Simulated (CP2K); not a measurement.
# C2H9GaN− ([Ga(NMe2)H3]-) at PM6, part 2 of 2

CP2K 2026.2.

## (3) Doublet neutral C2H9GaN, same level

Contents of run.inp:

```
&force_eval
    method QUICKSTEP
    &dft
        multiplicity 2
        spin_polarized T
        # Quickstep
        &qs
            method PM6
            eps_default 1.0E-10
            &se
                &coulomb
                    cutoff [angstrom] 50
                    rc_range [angstrom] 0
                &end coulomb
                &exchange
                    cutoff [angstrom] 50
                    rc_range [angstrom] 0
                &end exchange
            &end se
        &end qs
        &poisson
            periodic NONE
            poisson_solver ANALYTIC
        &end poisson
        # SCF settings
        &scf
            scf_guess ATOMIC
            eps_scf 1.0E-07
            max_scf 100
            added_mos 8
            &diagonalization
                algorithm STANDARD
            &end diagonalization
            &mixing
                method DIRECT_P_MIXING
                alpha 0.4
            &end mixing
        &end scf
        &print
            &moments
                periodic F
                reference COM
                max_moment 1
            &end moments
            &mo ON
                energies T
                occupation_numbers T
                ndigits 6
                &each
                    qs_scf 0
                &end each
                add_last NUMERIC
            &end mo
            &hirshfeld OFF
            &end hirshfeld
        &end print
    &end dft
    # structure
    &subsys
        &cell
            abc 13.7 12.7 14.2
            periodic NONE
        &end cell
        &coord
            Ga    -0.015000    -0.029370    -1.881070
            N      0.140960     0.257910     0.115050
            C      1.067970    -0.528770     0.932940
            C     -1.025050     0.608720     0.929480
            H      1.378130     0.027200     1.832670
            H      1.968530    -0.753430     0.350790
            H      0.636760    -1.487020     1.274200
            H     -1.703790     1.238300     0.343430
            H     -1.593520    -0.274110     1.273320
            H     -0.729740     1.175500     1.827570
            H      1.470570    -0.071560    -2.405460
            H     -0.815600     1.220300    -2.411290
            H     -0.780210    -1.383670    -2.181630
        &end coord
        &topology
            &center_coordinates
            &end center_coordinates
        &end topology
    &end subsys
    &print
        &forces ON
        &end forces
    &end print
&end force_eval
&global
    project run
    run_type ENERGY_FORCE
    print_level MEDIUM
&end global
```

On the command line:

```console
OMP_NUM_THREADS=1 cp2k.psmp -i run.inp > run.out 2>&1
```

The log of the run:

```text
CP2K| version string:                                       CP2K version 2026.2
 CP2K| Input file name                                                   run.inp

 GLOBAL| Basis set file name                                           BASIS_SET
 GLOBAL| Potential file name                                           POTENTIAL
 GLOBAL| Coordinate file name                                      __STD_INPUT__
 GLOBAL| Method name                                                        CP2K
 GLOBAL| Project name                                                        run
 GLOBAL| Run type                                                   ENERGY_FORCE
 GLOBAL| FFT library                                                       FFTW3
 GLOBAL| Diagonalization library                                       ScaLAPACK
 GLOBAL| Global print level                                               MEDIUM
 GLOBAL| Total number of message passing processes                             1
 GLOBAL| Number of threads for this process                                    1
 GLOBAL| CPU model name                                                  UNKNOWN

 CELL| Volume [angstrom^3]:                                          2470.658000
 CELL| Vector a [angstrom]:      13.700     0.000     0.000   |a| =    13.700000
 CELL| Vector b [angstrom]:       0.000    12.700     0.000   |b| =    12.700000
 CELL| Vector c [angstrom]:       0.000     0.000    14.200   |c| =    14.200000
 CELL| Angle (b,c), alpha [degree]:                                    90.000000
 CELL| Angle (a,c), beta  [degree]:                                    90.000000
 CELL| Angle (a,b), gamma [degree]:                                    90.000000
 CELL| Numerically orthorhombic:                                             YES
 CELL| Periodicity                                                          NONE

 GENERATE|  Preliminary Number of Bonds generated:                             0
 GENERATE|  Achieved consistency in connectivity generation.

                                   2008 - 2015

 SEMIEMPIRICAL|                             Coulomb Integral cutoff/taper values
 SEMIEMPIRICAL| Cutoff [a.u.]                                             94.486
 SEMIEMPIRICAL| Taper  [a.u.]                                             94.486
 SEMIEMPIRICAL| Range  [a.u.]                                              0.000

 SEMIEMPIRICAL|                            Exchange Integral cutoff/taper values
 SEMIEMPIRICAL| Cutoff [a.u.]                                             94.486
 SEMIEMPIRICAL| Taper  [a.u.]                                             94.486
 SEMIEMPIRICAL| Range  [a.u.]                                              0.000

 ATOMIC KIND INFORMATION

  1. Atomic kind: Ga                                    Number of atoms:       1

     Orbital Basis Set                                            Gallium_STO-6G

       Number of orbital shell sets:                                           2
       Number of orbital shells:                                               2
       Number of primitive Cartesian functions:                               12
       Number of Cartesian basis functions:                                    4
       Number of spherical basis functions:                                    4
       Norm type:                                                              2

     AE Potential information for                                        Gallium
       Gaussian exponent of the core charge distribution:               1.259763
       Electronic configuration (s p d ...):                       2   1   0   0

  2. Atomic kind: N                                     Number of atoms:       1

     Orbital Basis Set                                           Nitrogen_STO-6G

       Number of orbital shell sets:                                           2
       Number of orbital shells:                                               2
       Number of primitive Cartesian functions:                               12
       Number of Cartesian basis functions:                                    4
       Number of spherical basis functions:                                    4
       Norm type:                                                              2

     AE Potential information for                                       Nitrogen
       Gaussian exponent of the core charge distribution:               3.555556
       Electronic configuration (s p d ...):                       2   3   0   0

  3. Atomic kind: C                                     Number of atoms:       2

     Orbital Basis Set                                             Carbon_STO-6G

       Number of orbital shell sets:                                           2
       Number of orbital shells:                                               2
       Number of primitive Cartesian functions:                               12
       Number of Cartesian basis functions:                                    4
       Number of spherical basis functions:                                    4
       Norm type:                                                              2

     AE Potential information for                                         Carbon
       Gaussian exponent of the core charge distribution:               3.373250
       Electronic configuration (s p d ...):                       2   2   0   0

  4. Atomic kind: H                                     Number of atoms:       9

     Orbital Basis Set                                           Hydrogen_STO-6G

       Number of orbital shell sets:                                           1
       Number of orbital shells:                                               1
       Number of primitive Cartesian functions:                                6
       Number of Cartesian basis functions:                                    1
       Number of spherical basis functions:                                    1
       Norm type:                                                              2

     AE Potential information for                                       Hydrogen
       Gaussian exponent of the core charge distribution:              12.500000
       Electronic configuration (s p d ...):                       1   0   0   0

 MOLECULE KIND INFORMATION

 All atoms are their own molecule, skipping detailed information

 TOTAL NUMBERS AND MAXIMUM NUMBERS

  Total number of            - Atomic kinds:                                   4
                             - Atoms:                                         13
                             - Shell sets:                                    17
                             - Shells:                                        17
                             - Primitive Cartesian functions:                102
                             - Cartesian basis functions:                     25
                             - Spherical basis functions:                     25

  Maximum angular momentum of the orbital basis functions:                     1

 MODULE QUICKSTEP: ATOMIC COORDINATES IN ANGSTROM

   Atom Kind Element         X             Y             Z       Z(eff)     Mass
      1    1 Ga   31      6.702630      6.444990      5.508240   3.0000  69.7230
      2    2 N     7      6.858590      6.732270      7.504360   5.0000  14.0067
      3    3 C     6      7.785600      5.945590      8.322250   4.0000  12.0107
[... 9 lines of this table left out ...]
     13    4 H     1      5.937420      5.090690      5.207680   1.0000   1.0079

 SCF PARAMETERS         Density guess:                                    ATOMIC
                        --------------------------------------------------------
                        max_scf:                                             100
                        max_scf_history:                                       0
                        max_diis:                                              4
                        --------------------------------------------------------
                        eps_scf:                                        1.00E-07
                        eps_scf_history:                                0.00E+00
                        eps_diis:                                       1.00E-01
                        eps_eigval:                                     1.00E-05
                        --------------------------------------------------------
                        level_shift [a.u.]:                             0.000000
                        added MOs                                         8    8
                        --------------------------------------------------------
                        Mixing method:                           DIRECT_P_MIXING
                        --------------------------------------------------------
                        No outer SCF

 PW_GRID| Information for grid number                                          1
 PW_GRID| Cutoff [a.u.]                                                      1.0
 PW_GRID| spherical cutoff:                                                   NO
 PW_GRID|   Bounds   1             -6       5                Points:          12
 PW_GRID|   Bounds   2             -6       5                Points:          12
 PW_GRID|   Bounds   3             -7       7                Points:          15
 PW_GRID| Volume element (a.u.^3)   7.719         Volume (a.u.^3)     16672.8268
 PW_GRID| Grid span                                                    FULLSPACE

 POISSON| Solver                                                        ANALYTIC
 POISSON| Periodicity                                                       NONE

 Extrapolation method: initial_guess

 Spin 1

 Number of electrons:                                                         13
 Number of occupied orbitals:                                                 13
 Number of molecular orbitals:                                                21

 Spin 2

 Number of electrons:                                                         12
 Number of occupied orbitals:                                                 12
 Number of molecular orbitals:                                                20

 Number of orbital functions:                                                 25
 Number of independent orbital functions:                                     25

 SCF WAVEFUNCTION OPTIMIZATION

  Step     Update method      Time    Convergence         Total energy    Change
  ------------------------------------------------------------------------------
     1 P_Mix/Diag. 0.40E+00    0.0     0.39901316       -15.0055017675 -1.50E+01
     2 P_Mix/Diag. 0.40E+00    0.0     0.24038713       -17.3574178063 -2.35E+00
     3 P_Mix/Diag. 0.40E+00    0.0     0.16950310       -19.1137031816 -1.76E+00
     4 P_Mix/Diag. 0.40E+00    0.0     0.12590198       -20.2963806200 -1.18E+00
     5 P_Mix/Diag. 0.40E+00    0.0     0.09165694       -21.0544303798 -7.58E-01
     6 DIIS/Diag.  0.48E-02    0.0     0.11288155       -21.5277769009 -4.73E-01
     7 P_Mix/Diag. 0.40E+00    0.0     0.00330933       -22.2706420345 -7.43E-01
     8 DIIS/Diag.  0.33E-03    0.0     0.00320061       -22.2706719741 -2.99E-05
     9 DIIS/Diag.  0.54E-03    0.0     0.00117105       -22.2707483328 -7.64E-05
    10 DIIS/Diag.  0.84E-03    0.0     0.00057765       -22.2707330446  1.53E-05
    11 DIIS/Diag.  0.67E-03    0.0     0.00094169       -22.2707417946 -8.75E-06
    12 DIIS/Diag.  0.94E-03    0.0     0.00344790       -22.2707266983  1.51E-05
    13 DIIS/Diag.  0.26E-04    0.0     0.00009543       -22.2707585826 -3.19E-05
    14 DIIS/Diag.  0.13E-04    0.0     0.00005216       -22.2707586080 -2.53E-08
    15 DIIS/Diag.  0.53E-05    0.0     0.00003322       -22.2707586130 -5.03E-09
    16 DIIS/Diag.  0.56E-06    0.0     0.00000220       -22.2707586141 -1.06E-09
    17 DIIS/Diag.  0.25E-06    0.0     0.00000162       -22.2707586141 -1.69E-11
    18 DIIS/Diag.  0.94E-07    0.0     0.00000027       -22.2707586141 -5.17E-12
    19 DIIS/Diag.  0.65E-07    0.0     0.00000013       -22.2707586141 -5.47E-13
    20 DIIS/Diag.  0.48E-07    0.0     0.00000019       -22.2707586141 -2.84E-14
    21 DIIS/Diag.  0.28E-07    0.0     0.00000014       -22.2707586141 -1.56E-13
    22 DIIS/Diag.  0.27E-07    0.0     0.00000005       -22.2707586141  9.24E-14

  *** SCF run converged in    22 steps ***

  Core-core repulsion energy [eV]:                           1626.40934019184238
  Core Hamiltonian energy [eV]:                              -937.30121071720725
  Two-electron integral energy [eV]:                        -2590.25258179899402
  Electronic energy [eV]:                                   -2232.42750161670438

  Total energy [eV]:                                         -606.01816142486200

  Atomic reference energy [eV]:                               606.65518987670248
  Heat of formation [kcal/mol]:                                14.69022624785010

 MO| ALPHA EIGENVALUES AND OCCUPATION NUMBERS
 MO|
 MO|  Index      Eigenvalue [a.u.]        Eigenvalue [eV]             Occupation
 MO|      1              -1.168200             -31.788326               1.000000
 MO|      2              -0.956659             -26.032011               1.000000
 MO|      3              -0.844507             -22.980212               1.000000
[... 17 lines of this table left out ...]
 MO|     21               0.189438               5.154862               0.000000
 MO| Sum:                                                              13.000000
 MO| E(Fermi):           -0.381488 a.u.        -10.380804 eV
 MO| Band gap:            0.402947 a.u.         10.964746 eV

 MO| BETA EIGENVALUES AND OCCUPATION NUMBERS
 MO|
 MO|  Index      Eigenvalue [a.u.]        Eigenvalue [eV]             Occupation
 MO|      1              -1.124089             -30.588014               1.000000
 MO|      2              -0.950540             -25.865518               1.000000
 MO|      3              -0.808139             -21.990573               1.000000
[... 16 lines of this table left out ...]
 MO|     20               0.173243               4.714187               0.000000
 MO| Sum:                                                              12.000000
 MO| E(Fermi):           -0.389414 a.u.        -10.596489 eV
 MO| Band gap:            0.357595 a.u.          9.730659 eV

 POPULATION ANALYSIS

 # Atom  Element  Kind  Atomic population (alpha,beta)   Net charge  Spin moment
      1     Ga       1           1.975218     2.041864    -1.017083    -0.066646
      2     N        2           2.917430     1.880877     0.201693     1.036553
      3     C        3           2.182439     2.253134    -0.435574    -0.070695
[... 9 lines of this table left out ...]
     13     H        4           0.422979     0.382547     0.194474     0.040432
 # Total charge and spin        13.000000    12.000000    -0.000000

 SE_DIPOLE| Dipole type                                             non-periodic
 SE_DIPOLE| Moment [a.u.]           0.04497198       0.07662041      -2.49999795
 SE_DIPOLE| Moment [Debye]          0.11430736       0.19474964      -6.35436035
 SE_DIPOLE| Derivative [a.u.]       0.00000000       0.00000000       0.00000000

 ENERGY| Total FORCE_EVAL ( QS ) energy [hartree]            -22.270758614095662

 FORCES| Atomic forces [hartree/bohr]
 FORCES|   Atom     x               y               z               |f|
 FORCES|      1  2.21801962E-03  3.85670185E-03 -2.25157792E-02   2.29511235E-02
 FORCES|      2 -1.60622814E-02 -2.98525897E-02 -6.58377342E-04   3.39058617E-02
 FORCES|      3  2.86109828E-03  1.16643498E-02 -9.18668369E-03   1.51207836E-02
[... 10 lines of this table left out ...]
 FORCES| Sum     9.02056208E-16 -6.93889390E-16 -9.15933995E-16
 FORCES| Total atomic force                                       1.46086378E-15

 MEMORY| Estimated peak process memory [MiB]                                 138

 -------------------------------------------------------------------------------
 ----                             MULTIGRID INFO                            ----
 -------------------------------------------------------------------------------
 total grid count     :          1806              cutoff [a.u.]            1.00

 -------------------------------------------------------------------------------
 -                                                                             -
 -                                T I M I N G                                  -
 -                                                                             -
 -------------------------------------------------------------------------------
 SUBROUTINE                       CALLS  ASD         SELF TIME        TOTAL TIME
                                MAXIMUM       AVERAGE  MAXIMUM  AVERAGE  MAXIMUM
 CP2K                                 1  1.0    0.004    0.004    0.102    0.102
 qs_forces                            1  2.0    0.000    0.000    0.091    0.091
 qs_energies                          1  3.0    0.000    0.000    0.086    0.086
 scf_env_do_scf                       1  4.0    0.000    0.000    0.084    0.084
 scf_env_do_scf_inner_loop           22  5.0    0.001    0.001    0.084    0.084
 qs_scf_new_mos                      22  6.0    0.000    0.000    0.058    0.058
 calculate_dm_sparse                 44  7.0    0.000    0.000    0.037    0.037
 cp_dbcsr_plus_fm_fm_t               44  8.0    0.001    0.001    0.037    0.037
 dbcsr_multiply_generic              44  9.0    0.002    0.002    0.028    0.028
 rebuild_ks_matrix                   23  6.9    0.000    0.000    0.021    0.021
 build_se_fock_matrix                23  7.9    0.000    0.000    0.021    0.021
 qs_ks_update_qs_env                 22  6.0    0.000    0.000    0.020    0.020
 build_fock_matrix_coulomb           23  8.9    0.006    0.006    0.015    0.015
 make_m2s                            88 10.0    0.001    0.001    0.014    0.014
 dbcsr_complete_redistribute        132  9.3    0.006    0.006    0.009    0.009
 -------------------------------------------------------------------------------

 -------------------------------------------------------------------------------
```

Run time: 0.48 s. Hardware: 1 thread of Arm Neoverse N1, shared host; peak memory 0.14 GiB.

## (4) Outcome

What follows sums up all 2 parts.

Level: PM6.

```
                                                          quantity           value
                                    singlet C2H9GaN−: total energy    -22.32819 Eh
       singlet C2H9GaN−: heat of formation at this unrelaxed shape  -21.4 kcal/mol
                        singlet C2H9GaN−: largest force on an atom      1.652 eV/Å
                             doublet neutral C2H9GaN: total energy    -22.27076 Eh
                            doublet neutral C2H9GaN: dipole moment          6.36 D
       doublet neutral C2H9GaN: HOMO energy (highest over α and β)       -10.38 eV
        doublet neutral C2H9GaN: LUMO energy (lowest over α and β)        -0.87 eV
doublet neutral C2H9GaN: heat of formation at this unrelaxed shape   14.7 kcal/mol
                 doublet neutral C2H9GaN: largest force on an atom      1.744 eV/Å
               vertical detachment energy (to the doublet neutral)        1.563 eV
```

The vertical ionisation energy comes to 1.56 eV (151 kJ/mol). The largest force (singlet C2H9GaN−) is 1.65 eV/Å: the shape isn't a stationary point for this species at this level.
